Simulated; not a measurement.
**AlGaH (doublet): the correlation ladder at scale of all distances = 2.429, 6-31G**

An exercise on one series of results from a longer session: the logs are not shown, and one member is left open.

Program: an electronic-structure code, Gaussian basis. Level of theory: 6-31G, core rule «outside noble gas», up to 19 orbitals frozen. These are calculated values, not measurements.

The runs, in order: UHF; CCSD(T) on ROHF; CCSD(T) on UHF; BCCD(T) on ROHF; CISD; CCSDT(Q) on ROHF; CCSDT(Q) on UHF; CASSCF and MRCISD+Q, 3 electrons in 3 orbitals; CASSCF and NEVPT2, 3 electrons in 3 orbitals; CASSCF and MRCISD+Q, 7 electrons in 9 orbitals; CASSCF and NEVPT4(SD), 7 electrons in 9 orbitals; CASSCF and NEVPT2, 7 electrons in 9 orbitals; Full CI; Full CI in the symmetry of the determinant.

21 further runs of the same task are left out: 2 for a known fault of the program, 12 that didn't finish, 7 set aside as unsound or not needed.

**The geometry**

The geometry derives from a PBE0/def2-TZVP stationary point (not a proven minimum). All distances are scaled together. No spin-orbit coupling is included. The filled d shell of Ga may be among the frozen orbitals whatever the setting's name suggests; the logs give the count.

3 atoms, charge 0, spin multiplicity 2.

Atoms are counted from 1 here; the program's logs count them from 0.

No contacts short enough for the rule that draws bonds.

The first run:

Input file in.yaml:

```yaml
crystal:
  periodic: [false, false, false]
  atoms:
    - {symbol: Al, position_ang: [0.000000, 0.000000, 0.849097]}
    - {symbol: Ga, position_ang: [0.000000, 0.000000, -5.637547]}
    - {symbol: H, position_ang: [0.000000, 0.000000, 4.788450]}
basis:
  gaussian: {orbitals: 6-31G}
magnetization: {spin_polarized: true, initial_magnetization: 1}
hamiltonian: {xc: hf}
output: {orbitals: {seedname: orbitals}}
```

On the command line:

```
$ dft run in.yaml --threads 1 --pin off --events-out ev --progress --plain --max-ram 2393MiB
```

Steps of the session up to this table: UHF; CCSD(T) on ROHF; CCSD(T) on UHF; BCCD(T) on ROHF; CISD; CCSDT(Q) on ROHF; CCSDT(Q) on UHF; CASSCF and MRCISD+Q, 3 electrons in 3 orbitals; CASSCF and NEVPT2, 3 electrons in 3 orbitals; CASSCF and MRCISD+Q, 7 electrons in 9 orbitals; CASSCF and NEVPT4(SD), 7 electrons in 9 orbitals; CASSCF and NEVPT2, 7 electrons in 9 orbitals; Full CI; Full CI in the symmetry of the determinant.

One of the session's tables, all rows but one given; the rest of the session is left out.

It belongs to the step «Misses and costs». 

```
            method  from FCI (meV)
               UHF         +1722.1
              UMP2          +755.2
             UCCSD           +49.2
          UCCSD(T)           +26.0
            UCCSDT               ?
         UCCSDT(Q)            -0.3
       CASSCF pair         +1627.0
       NEVPT2 pair          +650.6
    CASSCF valence          +360.1
    NEVPT2 valence          +136.4
NEVPT4(SD) valence           +30.0
    MRCISD valence            +7.0
  MRCISD+Q valence            +1.6
               FCI               0
```

Estimate the missing values for UCCSDT.

**Answer.** from FCI (meV): +0.9. In the column «from FCI (meV)» it lies between FCI (0) and MRCISD+Q valence (+1.6).

Not comparable, so not listed: CASSCF and MRCISD+Q, 3 electrons in 3 orbitals (they don't share determinant, frozen orbitals or solution with the rows shown, or repeat one).

To keep in mind: The determinant is far from a pure spin state, so its energy mixes those of several spin states (harmless only where they are near-degenerate, as at dissociation). The report flags that the cluster equations may have other roots. Left out of the table: ROHF, RMP2, CISD, RCCSD, RCCSD(T), BCCD(T), RCCSDT, RCCSDT(Q) (another determinant or state than the rows shown). The program flags UCCSDT(Q) as in doubt, so those rows may rest on another solution; read them beside their warnings. Levels on UHF freeze UHF's core orbitals, full CI those of ROHF, so the U rows can settle a little off it for that reason alone. Warnings in the runs' records: large orbital response, passed over end.

Run times: 14 timed runs behind this (inputs of 3 atoms) took 2.6 s to 14 min of wall time each (median 14 s), on one thread of Arm Neoverse V1. For example: BCCD(T)/6-31G, 20 s; CCSD(T)/6-31G (2 runs), 18 to 50 s each; CCSDT(Q)/6-31G (2 runs), 31 to 75 s each. Each time covers all that its run computed. The hosts were shared, so the times are rough. The program was a development build.
